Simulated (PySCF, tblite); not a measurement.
**C4H12B3N: geometry, infrared bands and NMR shifts**

What infrared bands and NMR shifts should C4H12B3N (`BN(B)B(C)C(=C)C`) show?

The runs use tblite 0.8.0 and PySCF 2.14.0, with density-fitted response routines of our own; the level of theory stands in each step. All values are computed, except where a source is named. Atoms count from 0, in the outputs and in this text.

## 1. Starting geometry

20 atoms, charge 0, multiplicity 1; geometry from: force field or distance geometry start.

Bonds of the start (Å): B0–N1 1.52, N1–B2 1.49, N1–B3 1.52, B3–C4 1.62, B3–C5 1.55, C5–C6 1.35, C5–C7 1.50, B0–H8 1.18, B0–H9 1.19, B2–H10 1.18, B2–H11 1.21, C4–H12 1.11, C4–H13 1.12, C4–H14 1.11, C6–H15 1.07, C6–H16 1.09, C7–H17 1.11, C7–H18 1.11, C7–H19 1.10.

## 2. Geometry optimisation with GFN2-xTB

Job settings and geometry (Å):

```
{"job": {"kind": "relax", "xc": "GFN2-xTB", "basis": "xTB"}, "charge": 0, "multiplicity": 1}
B     -2.542600    -0.370700     0.171600
N     -1.336100     0.388800    -0.348500
B     -1.420200     1.803700     0.120800
B     -0.122000    -0.374400     0.140400
C     -0.303100    -1.978900     0.046800
C      1.338500     0.124300    -0.010600
C      2.404300    -0.635600     0.320800
C      1.653800     1.497300    -0.534400
H     -3.404200    -0.601100    -0.603500
H     -2.479100    -1.076500     1.130300
H     -1.443800     2.109800     1.260600
H     -2.170400     2.482100    -0.541600
H     -1.042800    -2.192200    -0.753700
H      0.657900    -2.485100    -0.205400
H     -0.747100    -2.341500     0.995300
H      3.418100    -0.292800     0.230700
H      2.277100    -1.644900     0.722400
H      1.441500     1.576000    -1.618200
H      2.724700     1.744700    -0.360600
H      1.090400     2.277700     0.007800
```

Command:

```sh
> OMP_NUM_THREADS=1 python probes_run.py task.json out
```

This one command runs all jobs of the session in turn.

What it wrote:

```text
step      E/eV     max force
  0    -578.58770    3.989
  1    -579.06060    2.887
  2    -579.53237    1.424
  3    -579.64243    0.926
  4    -579.70967    0.583
  5    -579.75282    0.645
  6    -579.80755    0.618
  7    -579.85424    0.614
  8    -579.89814    0.542
  9    -579.95085    0.596
 10    -580.00534    0.628
 11    -580.05909    0.607
 12    -580.09909    0.376
 13    -580.12272    0.308
 14    -580.14213    0.393
 15    -580.16193    0.450
 16    -580.17818    0.311
 17    -580.19315    0.354
 18    -580.21024    0.377
 19    -580.23097    0.508
 20    -580.25197    0.500
 21    -580.26719    0.247
 22    -580.27733    0.224
 23    -580.28656    0.295
 24    -580.29543    0.393
 25    -580.30426    0.304
 26    -580.31191    0.180
 27    -580.31676    0.165
 28    -580.32318    0.273
 29    -580.33044    0.301
 30    -580.33731    0.207
 31    -580.34222    0.158
 32    -580.34603    0.146
 33    -580.34975    0.146
 34    -580.35366    0.165
 35    -580.35792    0.153
 36    -580.36306    0.160
 37    -580.36992    0.203
 38    -580.37861    0.245
 39    -580.38720    0.210
 40    -580.39325    0.192
 41    -580.39653    0.279
 42    -580.40280    0.187
 43    -580.41002    0.162
 44    -580.41880    0.189
 45    -580.42769    0.215
 46    -580.43461    0.218
 47    -580.44498    0.211
 48    -580.45192    0.239
 49    -580.45638    0.220
 50    -580.46019    0.165
 51    -580.46333    0.155
 52    -580.46542    0.182
 53    -580.46776    0.102
 54    -580.47111    0.099
 55    -580.47407    0.108
 56    -580.47783    0.175
 57    -580.48140    0.187
 58    -580.48610    0.144
 59    -580.49011    0.122
 60    -580.49422    0.133
 61    -580.49823    0.169
 62    -580.50173    0.228
 63    -580.50532    0.163
 64    -580.50854    0.122
 65    -580.51141    0.135
 66    -580.51343    0.147
 67    -580.51675    0.130
 68    -580.51945    0.131
 69    -580.52235    0.171
 70    -580.52541    0.181
 71    -580.52895    0.180
 72    -580.53279    0.149
 73    -580.53625    0.126
 74    -580.54049    0.147
 75    -580.54554    0.157
 76    -580.55145    0.198
 77    -580.55638    0.150
 78    -580.56061    0.118
 79    -580.56376    0.120
 80    -580.56718    0.126
 81    -580.57078    0.118
 82    -580.57372    0.116
 83    -580.57559    0.150
 84    -580.57783    0.122
 85    -580.58032    0.115
 86    -580.58479    0.098
 87    -580.58680    0.108
 88    -580.58926    0.125
 89    -580.59112    0.104
 90    -580.59290    0.078
 91    -580.59462    0.092
 92    -580.59645    0.095
 93    -580.59851    0.100
 94    -580.60091    0.119
 95    -580.60361    0.124
 96    -580.60618    0.101
 97    -580.60849    0.100
 98    -580.61059    0.113
 99    -580.61259    0.100
100    -580.61450    0.099
101    -580.61627    0.109
102    -580.61795    0.125
103    -580.61976    0.125
104    -580.62189    0.163
105    -580.62516    0.200
106    -580.62920    0.170
107    -580.63322    0.158
108    -580.63642    0.128
109    -580.63830    0.133
110    -580.63950    0.082
111    -580.64090    0.071
112    -580.64221    0.071
113    -580.64358    0.073
114    -580.64446    0.076
115    -580.64575    0.080
116    -580.64730    0.072
117    -580.64838    0.077
118    -580.64948    0.072
119    -580.65049    0.064
120    -580.65161    0.093
121    -580.65293    0.102
122    -580.65424    0.083
123    -580.65541    0.070
124    -580.65607    0.050
125    -580.65654    0.054
126    -580.65698    0.050
127    -580.65770    0.039
128    -580.65822    0.038
129    -580.65858    0.037
130    -580.65887    0.035
131    -580.65925    0.033
132    -580.65971    0.042
133    -580.66019    0.048
134    -580.66067    0.051
135    -580.66117    0.040
136    -580.66169    0.043
137    -580.66210    0.045
138    -580.66236    0.033
139    -580.66255    0.032
140    -580.66277    0.025
141    -580.66305    0.031
142    -580.66329    0.038
143    -580.66362    0.043
144    -580.66408    0.047
145    -580.66479    0.052
146    -580.66565    0.054
147    -580.66638    0.046
148    -580.66676    0.049
149    -580.66676    0.088
150    -580.66710    0.035
151    -580.66725    0.028
152    -580.66769    0.042
153    -580.66792    0.038
154    -580.66815    0.034
155    -580.66830    0.035
156    -580.66849    0.033
157    -580.66863    0.029
158    -580.66883    0.028
159    -580.66900    0.023
160    -580.66913    0.025
161    -580.66924    0.026
162    -580.66934    0.031
163    -580.66944    0.027
164    -580.66954    0.021
165    -580.66962    0.024
166    -580.66973    0.025
167    -580.66987    0.030
168    -580.67005    0.037
169    -580.67026    0.036
170    -580.67047    0.035
171    -580.67064    0.026
172    -580.67079    0.022
173    -580.67089    0.021
174    -580.67097    0.018
175    -580.67103    0.015
176    -580.67107    0.014
177    -580.67110    0.012
178    -580.67114    0.014
179    -580.67117    0.015
180    -580.67123    0.020
181    -580.67132    0.024
182    -580.67143    0.032
183    -580.67157    0.031
184    -580.67173    0.025
185    -580.67186    0.022
186    -580.67197    0.020
187    -580.67204    0.025
188    -580.67211    0.021
189    -580.67218    0.021
190    -580.67226    0.020
191    -580.67235    0.029
192    -580.67247    0.029
193    -580.67264    0.037
194    -580.67289    0.043
195    -580.67314    0.043
196    -580.67338    0.047
197    -580.67353    0.037
198    -580.67371    0.069
199    -580.67391    0.029
200    -580.67406    0.024
201    -580.67430    0.046
202    -580.67446    0.030
203    -580.67456    0.080
204    -580.67479    0.045
205    -580.67492    0.025
206    -580.67500    0.038
207    -580.67509    0.028
208    -580.67522    0.020
209    -580.67531    0.026
210    -580.67540    0.021
211    -580.67544    0.017
212    -580.67548    0.027
213    -580.67553    0.015
214    -580.67557    0.014
215    -580.67565    0.018
216    -580.67570    0.024
217    -580.67576    0.018
218    -580.67581    0.021
219    -580.67586    0.017
220    -580.67589    0.053
221    -580.67596    0.031
222    -580.67605    0.015
223    -580.67618    0.023
224    -580.67632    0.058
225    -580.67651    0.034
226    -580.67683    0.034
227    -580.67717    0.048
228    -580.67720    0.038
229    -580.67734    0.112
230    -580.67771    0.046
231    -580.67790    0.029
232    -580.67810    0.081
233    -580.67829    0.041
234    -580.67849    0.026
235    -580.67878    0.059
236    -580.67909    0.047
237    -580.67956    0.043
238    -580.67948    0.084
239    -580.67985    0.033
240    -580.67997    0.028
241    -580.68022    0.028
242    -580.68031    0.019
243    -580.68038    0.022
244    -580.68044    0.019
245    -580.68049    0.018
246    -580.68055    0.021
247    -580.68061    0.019
248    -580.68067    0.016
249    -580.68074    0.020
250    -580.68083    0.021
251    -580.68091    0.022
252    -580.68098    0.018
253    -580.68103    0.016
254    -580.68107    0.014
255    -580.68110    0.013
256    -580.68112    0.012
257    -580.68114    0.011
258    -580.68118    0.010
259    -580.68120    0.012
260    -580.68122    0.009
```

Relaxation path: (not every step is listed)

| step | energy from step 0 (eV) | largest force (eV/Å) |
| --- | --- | --- |
| 0 | 0.0000 | 3.9893 |
| 1 | -0.4729 | 2.8870 |
| 2 | -0.9447 | 1.4237 |
| 3 | -1.0547 | 0.9261 |
| 4 | -1.1220 | 0.5831 |
| 5 | -1.1651 | 0.6447 |
| 6 | -1.2198 | 0.6175 |
| 7 | -1.2665 | 0.6141 |
| 8 | -1.3104 | 0.5417 |
| 32 | -1.7583 | 0.1461 |
| 56 | -1.8901 | 0.1748 |
| 80 | -1.9795 | 0.1257 |
| 104 | -2.0342 | 0.1631 |
| 128 | -2.0705 | 0.0378 |
| 152 | -2.0800 | 0.0424 |
| 176 | -2.0834 | 0.0144 |
| 200 | -2.0864 | 0.0237 |
| 224 | -2.0886 | 0.0576 |
| 248 | -2.0930 | 0.0164 |
| 255 | -2.0934 | 0.0133 |
| 256 | -2.0934 | 0.0118 |
| 257 | -2.0934 | 0.0107 |
| 258 | -2.0935 | 0.0104 |
| 259 | -2.0935 | 0.0124 |
| 260 | -2.0935 | 0.0094 |

Distances of close pairs at the start and the end, largest changes first:

| bond | before (Å) | after (Å) | change (Å) |
| --- | --- | --- | --- |
| B0–N1 | 1.518 | 1.418 | -0.100 |
| N1–B2 | 1.493 | 1.419 | -0.074 |
| N1–B3 | 1.515 | 1.463 | -0.052 |
| B2–H11 | 1.209 | 1.170 | -0.039 |
| B3–C4 | 1.617 | 1.581 | -0.036 |
| C4–H13 | 1.115 | 1.090 | -0.025 |
| C7–H18 | 1.113 | 1.088 | -0.024 |
| C4–H12 | 1.111 | 1.088 | -0.023 |

The end geometry stands in the next job.

## 3. Infrared spectrum with GFN2-xTB

Job settings and geometry (Å):

```
{"job": {"kind": "ir", "xc": "GFN2-xTB", "basis": "xTB"}, "charge": 0, "multiplicity": 1}
B     -2.370491     0.002957    -0.721948
N     -1.312641     0.302770     0.173554
B     -1.372711     1.391701     1.080775
B     -0.115722    -0.538945     0.169490
C     -0.241745    -2.069978     0.543120
C      1.267930     0.105584    -0.190469
C      2.422696    -0.431834     0.204732
C      1.276142     1.381884    -0.988889
H     -3.315143     0.692567    -0.752879
H     -2.275161    -0.915747    -1.444899
H     -0.474934     1.585737     1.812391
H     -2.326017     2.069404     1.114036
H      0.399184    -2.707847    -0.061029
H      0.067849    -2.213927     1.578725
H     -1.262007    -2.438037     0.465667
H      3.376937     0.022983    -0.016959
H      2.458843    -1.340167     0.781542
H      0.788869     1.221413    -1.950318
H      2.289946     1.737901    -1.161834
H      0.713028     2.152259    -0.463878
```

What it wrote:

```text
mode    cm-1     km/mol
  1      32.4      0.74
  2      63.7      0.34
  3      88.9      0.97
  4     126.0      0.91
  5     145.3      0.46
  6     168.6      0.40
  7     232.0      0.10
  8     273.4      0.02
  9     287.3      1.36
 10     326.3      0.42
 11     349.6      0.05
 12     360.9      0.52
 13     440.5      2.06
 14     488.8      2.63
 15     515.7      9.46
 16     631.5      2.00
 17     665.2      1.91
 18     821.1     32.56
 19     833.3     29.95
 20     859.8    276.16
 21     866.9     31.55
 22     894.9      8.40
 23     918.4     29.71
 24     933.3      5.50
 25     959.7      2.50
 26    1008.4     20.48
 27    1035.9     15.60
 28    1040.4      4.12
 29    1087.3    119.38
 30    1171.0      2.02
 31    1204.3     79.33
 32    1258.6     22.56
 33    1284.0    357.04
 34    1329.1    450.22
 35    1379.5     27.22
 36    1394.3      1.98
 37    1418.2      4.82
 38    1476.3      5.20
 39    1483.8      1.85
 40    1488.7      4.61
 41    1492.6      0.82
 42    1659.2     23.09
 43    2598.7    195.72
 44    2610.7     88.79
 45    2639.2      9.09
 46    2650.0    332.12
 47    2998.7     18.20
 48    3002.5     30.05
 49    3018.2     22.65
 50    3023.6     32.79
 51    3034.5     31.36
 52    3039.5     21.61
 53    3071.4     45.43
 54    3119.9     34.08
```

Which atoms move in the most intense modes:

| cm⁻¹ | km/mol | atoms |
| --- | --- | --- |
| 860 | 276.2 | H9 28 %, H8 27 %, B0 21 % |
| 1087 | 119.4 | B3 48 %, C4 11 %, H18 10 % |
| 1204 | 79.3 | B3 27 %, N1 20 %, H8 16 %, H11 15 % |
| 1284 | 357.0 | N1 27 %, B2 17 %, B0 13 %, H10 11 % |
| 1329 | 450.2 | N1 45 %, B0 23 %, B2 21 % |
| 2599 | 195.7 | H10 83 % |
| 2611 | 88.8 | H9 78 %, H8 13 % |
| 2650 | 332.1 | H8 50 %, H11 32 % |

## 4. Shielding tensors: PBE0/pcSseg-1

Same as in step 3 but for these lines:

```diff
@@ -1,2 +1,2 @@
-{"job": {"kind": "ir", "xc": "GFN2-xTB", "basis": "xTB"}, "charge": 0, "multiplicity": 1}
+{"job": {"kind": "nmr", "xc": "PBE0", "basis": "pcSseg-1"}, "charge": 0, "multiplicity": 1}
 B     -2.370491     0.002957    -0.721948
```

Method: GIAO PBE0/pcSseg-1 NMR shielding, non-relativistic, gas phase.

What it wrote:

```text
coarse grid: 16104 points
cycle   1  E = -288.4819526423  dE =  6.508e-01  |g| = 4.917e-01  |ddm| = 3.795e+00
cycle   2  E = -288.4678501998  dE =  1.410e-02  |g| = 5.632e-01  |ddm| = 8.581e-01
cycle   3  E = -288.5442739646  dE = -7.642e-02  |g| = 9.435e-02  |ddm| = 4.991e-01
cycle   4  E = -288.5460100721  dE = -1.736e-03  |g| = 3.629e-02  |ddm| = 8.907e-02
cycle   5  E = -288.5463108731  dE = -3.008e-04  |g| = 1.021e-02  |ddm| = 3.569e-02
cycle   6  E = -288.5463365864  dE = -2.571e-05  |g| = 3.465e-03  |ddm| = 1.051e-02
cycle   7  E = -288.5463394101  dE = -2.824e-06  |g| = 5.432e-04  |ddm| = 2.996e-03
final grid: 153912 points
cycle   8  E = -288.5889041535  dE = -6.090e-05  |g| = 9.353e-03  |ddm| = 3.781e-02
cycle   9  E = -288.5888970383  dE =  7.115e-06  |g| = 1.102e-02  |ddm| = 1.720e-02
cycle  10  E = -288.5889261430  dE = -2.910e-05  |g| = 1.688e-03  |ddm| = 9.195e-03
cycle  11  E = -288.5889267670  dE = -6.240e-07  |g| = 3.341e-04  |ddm| = 1.320e-03
cycle  12  E = -288.5889267922  dE = -2.515e-08  |g| = 1.337e-04  |ddm| = 3.848e-04
cycle  13  E = -288.5889267965  dE = -4.347e-09  |g| = 4.519e-05  |ddm| = 1.477e-04
cycle  14  E = -288.5889267970  dE = -5.050e-10  |g| = 7.396e-06  |ddm| = 4.293e-05
converged SCF energy = -288.5889267970

GIAO shielding tensors (ppm)
atom      isotropic    diamagn.    paramagn.     s11        s22        s33       span
  0 B       47.689     196.637    -148.948     -3.353     29.446    116.974    120.327
  1 N       24.141     328.489    -304.348   -129.615    -40.336    242.374    371.989
  2 B       47.607     198.379    -150.771     -4.180     30.124    116.878    121.058
  3 B       35.843     191.121    -155.278    -23.194     29.168    101.556    124.749
  4 C      173.686     254.813     -81.127    160.165    170.805    190.089     29.923
  5 C       29.556     262.341    -232.785    -87.488      1.045    175.111    262.599
  6 C       42.704     254.101    -211.396    -75.947     55.953    148.108    224.055
  7 C      159.174     248.067     -88.892    145.540    154.562    177.422     31.882
  8 H       25.810      30.658      -4.848     24.004     26.534     26.891      2.887
  9 H       25.972      31.466      -5.494     22.229     26.817     28.869      6.640
 10 H       26.181      32.044      -5.863     22.419     26.912     29.214      6.795
 11 H       25.862      31.215      -5.353     24.060     26.594     26.932      2.872
 12 H       30.329      32.014      -1.685     26.434     29.500     35.052      8.619
 13 H       30.622      31.343      -0.721     26.939     28.931     35.995      9.056
 14 H       31.016      31.818      -0.801     27.237     29.810     36.002      8.765
 15 H       25.203      31.176      -5.973     21.846     25.058     28.706      6.860
 16 H       25.392      32.927      -7.536     22.068     24.835     29.271      7.203
 17 H       29.998      30.833      -0.835     26.298     28.830     34.865      8.568
 18 H       29.978      30.643      -0.665     26.331     28.796     34.808      8.477
 19 H       29.853      31.627      -1.774     25.104     30.284     34.171      9.067
```

Wall time 40 s (1 thread of Arm Neoverse V2, shared host); peak memory 0.87 GiB.

Shifts follow as δ = σ(reference) − σ, with reference shieldings (ppm) from runs at the same level and on the same kind of geometry: 1H TMS 31.72, 13C TMS 186.9, 15N NH3 267.7, 11B BF3·OEt2 100.1. The references are single molecules in the gas phase, so shifts against H2O, NH3, PH3, H3PO4 or CFCl3 are not on the usual liquid scales and can be off by tens of ppm. Atoms listed in one row are averaged.

| atoms | environment | σ (ppm) | δ (ppm) | δ scaled to CDCl3 |
| --- | --- | --- | --- | --- |
| C5 | fully substituted alkene carbon | 29.6 | 157.4 | 151.7 |
| C6 | terminal =CH2 carbon | 42.7 | 144.2 | 138.8 |
| C7 | allylic methyl carbon | 159.2 | 27.8 | 25.2 |
| C4 | methyl carbon bonded to B | 173.7 | 13.2 | 11.0 |
| H15 | hydrogen on a terminal =CH2 carbon | 25.20 | 6.51 | 6.25 |
| H16 | hydrogen on a terminal =CH2 carbon | 25.39 | 6.33 | 6.07 |
| H8, H9, H10, H11 | hydrogen on a boron bonded to N | 25.96 | 5.76 | – |
| H17, H18, H19 | hydrogen on an allylic methyl carbon | 29.94 | 1.77 | 1.78 |
| H12, H13, H14 | hydrogen on a methyl carbon bonded to B | 30.66 | 1.06 | 1.11 |
| B3 | boron bonded to 2 C, N | 35.8 | 64.2 | – |
| B0, B2 | boron bonded to N, 2 H | 47.6 | 52.4 | – |
| N1 | nitrogen bonded to 3 B | 24.1 | 243.6 | – |

The scaled column applies a straight-line fit of computed shieldings to shifts measured in CDCl3 (root-mean-square error 0.16 ppm for H, 1.9 ppm for C).

Charges from the same density, by scheme (e):

| atoms | Mulliken | IAO | Hirshfeld | ESP fit |
| --- | --- | --- | --- | --- |
| B0, B2 | 0.12 | 0.06 | 0.15 | 0.13 |
| N1 | -0.65 | -0.36 | -0.20 | 0.00 |
| B3 | 0.68 | 0.38 | 0.23 | 0.38 |
| C4 | -0.51 | -0.58 | -0.20 | -0.79 |
| C5 | -0.55 | -0.11 | -0.06 | 0.16 |
| C6 | -0.08 | -0.27 | -0.08 | -0.53 |
| C7 | -0.18 | -0.41 | -0.12 | -0.50 |

Mayer bond orders: B0–N1 1.18, N1–B2 1.18, N1–B3 0.88, B3–C4 1.07, B3–C5 0.91, C5–C6 1.96, C5–C7 1.06.

Orbitals, density, ELF and potential are computed afterwards from the orbital file.

Frontier orbitals at PBE0/pcSseg-1, with the share of their density that lies nearest to each atom:

| orbital | energy (eV) | lies on |
| --- | --- | --- |
| HOMO | -7.68 | C5, C6 about 33 % each |
| LUMO | -1.47 | B3 30 %; C6 15 %; B2 12 % |

ELF in a plane through or near 8 of the atoms.

Ten even steps from ' ' (0.00) to '@' (1.00):
```
                                                        
                                                        
                                                        
                        ......::****..                  
                      --++++++%%@@@@%%..                
            ..==::    --**==..@@@@@@%%                  
            **@@@@==  ..==::--##%%##..                  
            **@@@@%%..  ==%%@@**..                      
        ..::==##****--::++..::======++==..              
      ::%%@@@@####==##++@@++..@@****%%++::--==::        
      ==@@@@@@@@++%%++..####++%%::::##----**%%++..      
      ..@@@@@@##..--****++....**%%##==  ::**##++..      
          ..      ::==++++--  --**==..      ..          
              --##**==%%@@@@::  ......                  
              **%%**--%%@@@@##        ..                
              ..--....**@@@@++                          
                        ::::                            
                                                        
                                                        
                                                        
```
The map spans 11.9 Å across and 10.4 Å up, centred on the molecule. Atoms in the plane (x, y in Å): N1 (1.3, -0.2), B3 (0.1, 0.6), C4 (0.1, 2.1), C5 (-1.3, -0.2), C6 (-2.4, 0.3), H14 (1.1, 2.6), H15 (-3.4, -0.2), H19 (-0.6, -2.2).

On the surface of density 0.002 e/bohr³ the electrostatic potential runs from -0.46 V near C6 to 1.04 V near B3.

## 5. Summary of results

| quantity | value |
| --- | --- |
| strongest single infrared mode (GFN2-xTB) | 1329 cm⁻¹, 450 km/mol |
| zero-point energy (GFN2-xTB) | 99.1 kcal/mol |
| 13C shifts against TMS (PBE0/pcSseg-1) | 157.4, 144.2, 27.8, 13.2 ppm |
| 1H shifts against TMS (PBE0/pcSseg-1, means over atoms taken as alike) | 6.51, 6.33, 5.76, 1.77, 1.06 ppm |
| 11B shifts against BF3·OEt2 (PBE0/pcSseg-1, means over atoms taken as alike) | 64.2, 52.4 ppm |
| 15N shifts against NH3 (PBE0/pcSseg-1) | 243.6 ppm |
| surface potential, least and greatest | -0.46 V and 1.04 V |

Relaxing lowered the energy by 2.094 eV in 260 steps; the close pair that moved most is B0–N1, from 1.518 to 1.418 Å. No mode is imaginary among the 54: a minimum at this level. The strongest single mode, at 1329 cm⁻¹, has its largest shares on N1, B0 and B2 (the list is cut at 3 atoms). GFN2-xTB is a fitted tight-binding method: band positions and strengths are rough. Its intensities can rank the bands wrongly. At PBE0/pcSseg-1: The widest tensor belongs to N1: span 372 ppm, with a paramagnetic part of -304 ppm. By nearest atom (PBE0/pcSseg-1), the HOMO sits on C5, C6 about 33 % each and the LUMO on B3 30 %; C6 15 %.
